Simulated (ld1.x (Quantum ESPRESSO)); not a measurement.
# A PAW potential for gold, from input to tests

Task: generate the file, and judge it by its errors in other configurations, its logarithmic derivatives, its ghosts and its cutoff.

Method: ld1.x (Quantum ESPRESSO) 7.5, PBE, scalar-relativistic.

### Step 1. Settings

Typed settings, in words:

```
element                 : gold (Au, Z = 79)
type                    : PAW
frozen core             : [Xe] 4f14
valence charge          : 11
reference configuration : 5d10 6s1 6p0
partial waves           : 6s (bound): rcut 1.85, rcutus 2.10 bohr; 6s channel at 1.2 Ry: rcut 1.85, rcutus 2.10 bohr; 6p (bound, empty): rcut 2.65, rcutus 3.25 bohr; 6p channel at 5.25 Ry: rcut 2.65, rcutus 3.25 bohr; 5d (bound): rcut 2.15, rcutus 2.45 bohr; 5d channel at 1.75 Ry: rcut 2.15, rcutus 2.45 bohr
local potential         : all-electron potential smoothed inside 1.75 bohr (lloc = -1)
core correction         : Bessel-smoothed model core inside 1.85 bohr
augmentation charge     : BG, radius 2.10 bohr
```

The outer shells as boxes (Hund's rule for the drawing; the calculation is spin-unpolarised):

```
[Xe] core
4f [↑↓][↑↓][↑↓][↑↓][↑↓][↑↓][↑↓]
5d [↑↓][↑↓][↑↓][↑↓][↑↓]
6s [↑ ]
6p [  ][  ][  ]
```

An earlier all-electron run gives the scale for the radii.

All-electron outer shells of the reference configuration (PBE, scalar-relativistic, ld1.x):

```
shell  level (eV)  outermost node (bohr)  outermost maximum (bohr)
   4f      -81.12                      –                      0.37
   5p      -59.78                   0.52                      0.96
   5d       -6.88                   0.56                      1.21
   6s       -5.76                   1.11                      2.32
   6p       -0.77                   1.32                      3.64
```

### Step 2. The generation run

Au.in reads:

```
 &input
   title='Au', zed=79., rel=1, dft='PBE', iswitch=3,
   config='[Xe] 4f14 5d10 6s1 6p0',
   nld=3, rlderiv=3.55, eminld=-3.0, emaxld=5.0, deld=0.02
 /
 &inputp
   pseudotype=3, lpaw=.true., tm=.true., lloc=-1, rcloc=1.75,
   nlcc=.true., new_core_ps=.true., rcore=1.85,
   which_augfun='BG', rmatch_augfun=2.10,
   file_pseudopw='Au.UPF', file_wfcaegen='ae.wfc', file_wfcncgen='nc.wfc', file_beta='beta', file_chi='chi', file_wfcusgen='us.wfc'
 /
6
6S  1  0   1.00   0.00  1.85  2.10  0.0
6S  1  0   0.00   1.20  1.85  2.10  0.0
6P  2  1   0.00   0.00  2.65  3.25  0.0
6P  2  1   0.00   5.25  2.65  3.25  0.0
5D  3  2  10.00   0.00  2.15  2.45  0.0
5D  3  2   0.00   1.75  2.15  2.45  0.0
 &test
   configts(1)='5d10 6s1 6p0'
 /
```

On the command line:

```sh
$ ld1.x < Au.in > Au.out
```

The output, Au.out (without the banner and most projector matrices):

```text
     Program LD1 v.7.5
     --------------------------- All-electron run ----------------------------

     Au
     scalar relativistic calculation

     atomic number is 79.00
     dft =PBE   lsd =0 sic =0 latt =0  beta=0.20 tr2=1.0E-14
     Exchange-correlation= PBE
                           (   1   4   3   4   0   0   0)
     mesh =1279 r(mesh) = 100.03820 a.u. xmin = -7.00 dx = 0.01250
     1 Ry =  13.60569312 eV, c = 137.03599908

     n l     nl                  e(Ry)          e(Ha)          e(eV)
     1 0     1S 1( 2.00)     -5937.8510     -2968.9255    -80788.5789
     2 0     2S 1( 2.00)     -1047.6448      -523.8224    -14253.9334
     2 1     2P 1( 6.00)      -905.5357      -452.7678    -12320.4405
     3 0     3S 1( 2.00)      -247.2699      -123.6349     -3364.2783
     3 1     3P 1( 6.00)      -206.0597      -103.0298     -2803.5848
     4 0     4S 1( 2.00)       -53.6700       -26.8350      -730.2170
     4 1     4P 1( 6.00)       -40.1602       -20.0801      -546.4072
     3 2     3D 1(10.00)      -162.0868       -81.0434     -2205.3027
     5 0     5S 1( 2.00)        -7.9649        -3.9825      -108.3683
     5 1     5P 1( 6.00)        -4.3939        -2.1969       -59.7817
     4 2     4D 1(10.00)       -23.9531       -11.9765      -325.8979
     4 3     4F 1(14.00)        -5.9624        -2.9812       -81.1221
     5 2     5D 1(10.00)        -0.5054        -0.2527        -6.8769
     6 0     6S 1( 1.00)        -0.4235        -0.2117        -5.7619
     6 1     6P 1( 0.00)        -0.0566        -0.0283        -0.7702

     final scf error:  3.7E-15 reached in  36 iterations

     Etot =  -38023.750736 Ry,  -19011.875368 Ha, -517339.483893 eV

     Ekin =   42555.914499 Ry,   21277.957249 Ha,  579002.713236 eV
     Encl =  -94627.523971 Ry,  -47313.761986 Ha,-1287473.052139 eV
     Eh   =   14772.435361 Ry,    7386.217681 Ha,  200989.222207 eV
     Exc  =    -724.576625 Ry,    -362.288312 Ha,   -9858.367198 eV

     normalization and overlap integrals

     s(1S/1S) =  1.000000  <r> =   0.0169  <r2> =    0.0004  r(max) =   0.0104
     s(2S/2S) =  1.000000  <r> =   0.0711  <r2> =    0.0060  r(max) =   0.0604
     s(2P/2P) =  1.000000  <r> =   0.0642  <r2> =    0.0050  r(max) =   0.0501
     s(3S/3S) =  1.000000  <r> =   0.1838  <r2> =    0.0386  r(max) =   0.1704
     s(3P/3P) =  1.000000  <r> =   0.1851  <r2> =    0.0397  r(max) =   0.1683
     s(4S/4S) =  1.000000  <r> =   0.4070  <r2> =    0.1869  r(max) =   0.3841
     s(4P/4P) =  1.000000  <r> =   0.4335  <r2> =    0.2136  r(max) =   0.4038
     s(3D/3D) =  1.000000  <r> =   0.1677  <r2> =    0.0329  r(max) =   0.1378
     s(5S/5S) =  1.000000  <r> =   0.9270  <r2> =    0.9644  r(max) =   0.8441
     s(5P/5P) =  1.000000  <r> =   1.0731  <r2> =    1.3040  r(max) =   0.9565
     s(4D/4D) =  1.000000  <r> =   0.4584  <r2> =    0.2428  r(max) =   0.4088
     s(4F/4F) =  1.000000  <r> =   0.4987  <r2> =    0.3015  r(max) =   0.3746
     s(5D/5D) =  1.000000  <r> =   1.6193  <r2> =    3.1846  r(max) =   1.2129
     s(6S/6S) =  1.000000  <r> =   2.8675  <r2> =    9.5123  r(max) =   2.3234
     s(6P/6P) =  1.000000  <r> =   5.0740  <r2> =   31.4105  r(max) =   3.6439

     ------------------------ End of All-electron run ------------------------

     --------------------- Generating PAW atomic setup --------------------

      Generating local potential from pseudized AE potential:
      Matching radius rcloc =   1.7500

      Local pseudo, rcloc= 1.743 Estimated cut-off energy=     8.42 Ry

      Computing core charge for nlcc:

       r > 1.86 : true rho core
      Core charge pseudized with two Bessel functions
      Integrated core pseudo-charge :   6.78
      Wfc-us  6S rcutus= 2.076  Estimated cut-off energy=     9.86 Ry
      Wfc-us  6S rcutus= 2.076  Estimated cut-off energy=    12.07 Ry
      Wfc-us  6P rcutus= 3.256  Estimated cut-off energy=     6.95 Ry
      Wfc-us  6P rcutus= 3.256  Estimated cut-off energy=     9.14 Ry
      Wfc-us  5D rcutus= 2.473  Estimated cut-off energy=    19.41 Ry
      Wfc-us  5D rcutus= 2.473  Estimated cut-off energy=    16.48 Ry

     Required augmentation: BG   radius:    2.100000
     Message from routine us2paw:
     WARNING: using Bloechl style augmentation functions is not a good idea, as analytical overlap are not implemented in pwscf: use BESSEL or GAUSS instead.
     Message from routine us2paw:
     WARNING: using Bloechl style augmentation functions is not a good idea, as analytical overlap are not implemented in pwscf: use BESSEL or GAUSS instead.
     Message from routine us2paw:
     WARNING: using Bloechl style augmentation functions is not a good idea, as analytical overlap are not implemented in pwscf: use BESSEL or GAUSS instead.
     Message from routine us2paw:
     WARNING: using Bloechl style augmentation functions is not a good idea, as analytical overlap are not implemented in pwscf: use BESSEL or GAUSS instead.
     [... 1 repeated line left out ...]
     WARNING: using Bloechl style augmentation functions is not a good idea, as analytical overlap are not implemented in pwscf: use BESSEL or GAUSS instead.
     [... 1 repeated line left out ...]
     WARNING: using Bloechl style augmentation functions is not a good idea, as analytical overlap are not implemented in pwscf: use BESSEL or GAUSS instead.
     [... 1 repeated line left out ...]
     WARNING: using Bloechl style augmentation functions is not a good idea, as analytical overlap are not implemented in pwscf: use BESSEL or GAUSS instead.
     [... 1 repeated line left out ...]
     WARNING: using Bloechl style augmentation functions is not a good idea, as analytical overlap are not implemented in pwscf: use BESSEL or GAUSS instead.
     [... 1 repeated line left out ...]
     WARNING: using Bloechl style augmentation functions is not a good idea, as analytical overlap are not implemented in pwscf: use BESSEL or GAUSS instead.
     [... 1 repeated line left out ...]
     WARNING: using Bloechl style augmentation functions is not a good idea, as analytical overlap are not implemented in pwscf: use BESSEL or GAUSS instead.
     [... 1 repeated line left out ...]
     WARNING: using Bloechl style augmentation functions is not a good idea, as analytical overlap are not implemented in pwscf: use BESSEL or GAUSS instead.
     [... 1 repeated line left out ...]
     WARNING: using Bloechl style augmentation functions is not a good idea, as analytical overlap are not implemented in pwscf: use BESSEL or GAUSS instead.
     [... 1 repeated line left out ...]
     WARNING: using Bloechl style augmentation functions is not a good idea, as analytical overlap are not implemented in pwscf: use BESSEL or GAUSS instead.
     [... 1 repeated line left out ...]
     WARNING: using Bloechl style augmentation functions is not a good idea, as analytical overlap are not implemented in pwscf: use BESSEL or GAUSS instead.
     [... 1 repeated line left out ...]
     WARNING: using Bloechl style augmentation functions is not a good idea, as analytical overlap are not implemented in pwscf: use BESSEL or GAUSS instead.
     [... 1 repeated line left out ...]
     WARNING: using Bloechl style augmentation functions is not a good idea, as analytical overlap are not implemented in pwscf: use BESSEL or GAUSS instead.
     [... 1 repeated line left out ...]
     WARNING: using Bloechl style augmentation functions is not a good idea, as analytical overlap are not implemented in pwscf: use BESSEL or GAUSS instead.
     [... 1 repeated line left out ...]
     WARNING: using Bloechl style augmentation functions is not a good idea, as analytical overlap are not implemented in pwscf: use BESSEL or GAUSS instead.
     [... 1 repeated line left out ...]
     WARNING: using Bloechl style augmentation functions is not a good idea, as analytical overlap are not implemented in pwscf: use BESSEL or GAUSS instead.
     [... 1 repeated line left out ...]
     WARNING: using Bloechl style augmentation functions is not a good idea, as analytical overlap are not implemented in pwscf: use BESSEL or GAUSS instead.
     [... 1 repeated line left out ...]
     WARNING: using Bloechl style augmentation functions is not a good idea, as analytical overlap are not implemented in pwscf: use BESSEL or GAUSS instead.
     [... 1 repeated line left out ...]
     WARNING: using Bloechl style augmentation functions is not a good idea, as analytical overlap are not implemented in pwscf: use BESSEL or GAUSS instead.
     [... 1 repeated line left out ...]
     WARNING: using Bloechl style augmentation functions is not a good idea, as analytical overlap are not implemented in pwscf: use BESSEL or GAUSS instead.
     [... 1 repeated line left out ...]
     WARNING: using Bloechl style augmentation functions is not a good idea, as analytical overlap are not implemented in pwscf: use BESSEL or GAUSS instead.
     [... 1 repeated line left out ...]
     WARNING: using Bloechl style augmentation functions is not a good idea, as analytical overlap are not implemented in pwscf: use BESSEL or GAUSS instead.
     [... 1 repeated line left out ...]
     WARNING: using Bloechl style augmentation functions is not a good idea, as analytical overlap are not implemented in pwscf: use BESSEL or GAUSS instead.
     [... 1 repeated line left out ...]
     WARNING: using Bloechl style augmentation functions is not a good idea, as analytical overlap are not implemented in pwscf: use BESSEL or GAUSS instead.
     Gaussians generated with zeta:     7.174745

     Estimated PAW energy = -774.904614 Ryd

     The PAW screened D coefficients
     0.62547     0.77121     0.00000     0.00000     0.00000     0.00000
     0.77121     0.95225     0.00000     0.00000     0.00000     0.00000
     0.00000     0.00000     0.20754     0.66454     0.00000     0.00000
     0.00000     0.00000     0.66454     2.14670     0.00000     0.00000
     0.00000     0.00000     0.00000     0.00000    -0.54295    -0.04094
     0.00000     0.00000     0.00000     0.00000    -0.04094     0.32295

     The PAW descreened D coefficients (US)
     0.30749     0.24474     0.00000     0.00000     0.00000     0.00000
     0.24474     0.16752     0.00000     0.00000     0.00000     0.00000
     0.00000     0.00000    -0.73940    -2.65132     0.00000     0.00000
     0.00000     0.00000    -2.65132   -11.39735     0.00000     0.00000
     0.00000     0.00000     0.00000     0.00000    10.38930     7.16848
     0.00000     0.00000     0.00000     0.00000     7.16848     4.03167

     ------------------- End of pseudopotential generation -------------------

     [... the all-electron block is printed once more ...]


     Computing logarithmic derivative in   3.53185
     Computing logarithmic derivative in   3.53185
     Computing the partial wave expansion
     R is outside the sphere for l=    0 j= 0.00
     R is outside the sphere for l=    0 j= 0.00
     R is outside the sphere for l=    1 j= 0.00
     R is outside the sphere for l=    1 j= 0.00
     R is outside the sphere for l=    2 j= 0.00
     R is outside the sphere for l=    2 j= 0.00

     ---------------------- Testing the pseudopotential ----------------------

     Au
     scalar relativistic calculation

     atomic number is 79.00   valence charge is 11.00
     dft = SLA  PW   PBX  PBC   lsd =0 sic =0 latt =0  beta=0.20 tr2=1.0E-14
     mesh =1279 r(mesh) = 100.03820 xmin = -7.00 dx = 0.01250

     n l     nl             e AE (Ry)        e PS (Ry)    De AE-PS (Ry)
     3 2     5D   1(10.00)       -0.50544       -0.50544        0.00000
     1 0     6S   1( 1.00)       -0.42349       -0.42350        0.00000
     2 1     6P   1( 0.00)       -0.05661       -0.05661        0.00000

     eps = 3.2E-18  iter =  4

     Etot =  -38023.750736 Ry,  -19011.875368 Ha, -517339.483893 eV
     Etotps =  -774.904619 Ry,    -387.452310 Ha,  -10543.114451 eV

     Ekin =     161.673866 Ry,      80.836933 Ha,    2199.685007 eV
     Encl =    -276.369490 Ry,    -138.184745 Ha,   -3760.198463 eV
     Ehrt =      64.367626 Ry,      32.183813 Ha,     875.766160 eV
     Ecxc =    -724.576621 Ry,    -362.288311 Ha,   -9858.367156 eV
     (Ecc =      -8.806520 Ry,      -4.403260 Ha,    -119.818813 eV)

     ---------------------- End of pseudopotential test ----------------------
```

It took 2.8 s on 1 thread of Neoverse-V1, shared host. (Generation and the later configuration tests together.)

All-electron and pseudo partial waves u(r) = r·R(r), from the program's wave files:

```
r (bohr)    6p AE   6p PS
   0.163  -0.0550  0.0036
   0.325   0.0992  0.0142
   0.488   0.0139  0.0314
   0.650  -0.1119  0.0542
   0.813  -0.1639  0.0820
   0.975  -0.1456  0.1133
   1.138  -0.0864  0.1472
   1.300  -0.0111  0.1821
   1.463   0.0666  0.2173
   1.625   0.1385  0.2514
   1.788   0.2026  0.2839
   1.950   0.2572  0.3138
   2.113   0.3035  0.3411
   2.275   0.3415  0.3652
   2.438   0.3726  0.3865
   2.600   0.3974  0.4046
   2.763   0.4169  0.4200
   2.925   0.4316  0.4326
   3.088   0.4426  0.4427
   3.250   0.4500  0.4500
   3.413   0.4546  0.4546
   3.575   0.4568  0.4568
   3.738   0.4569  0.4569
   3.900   0.4553  0.4553
   4.063   0.4521  0.4521
   4.225   0.4478  0.4478
```

[end of part 1 of 2]
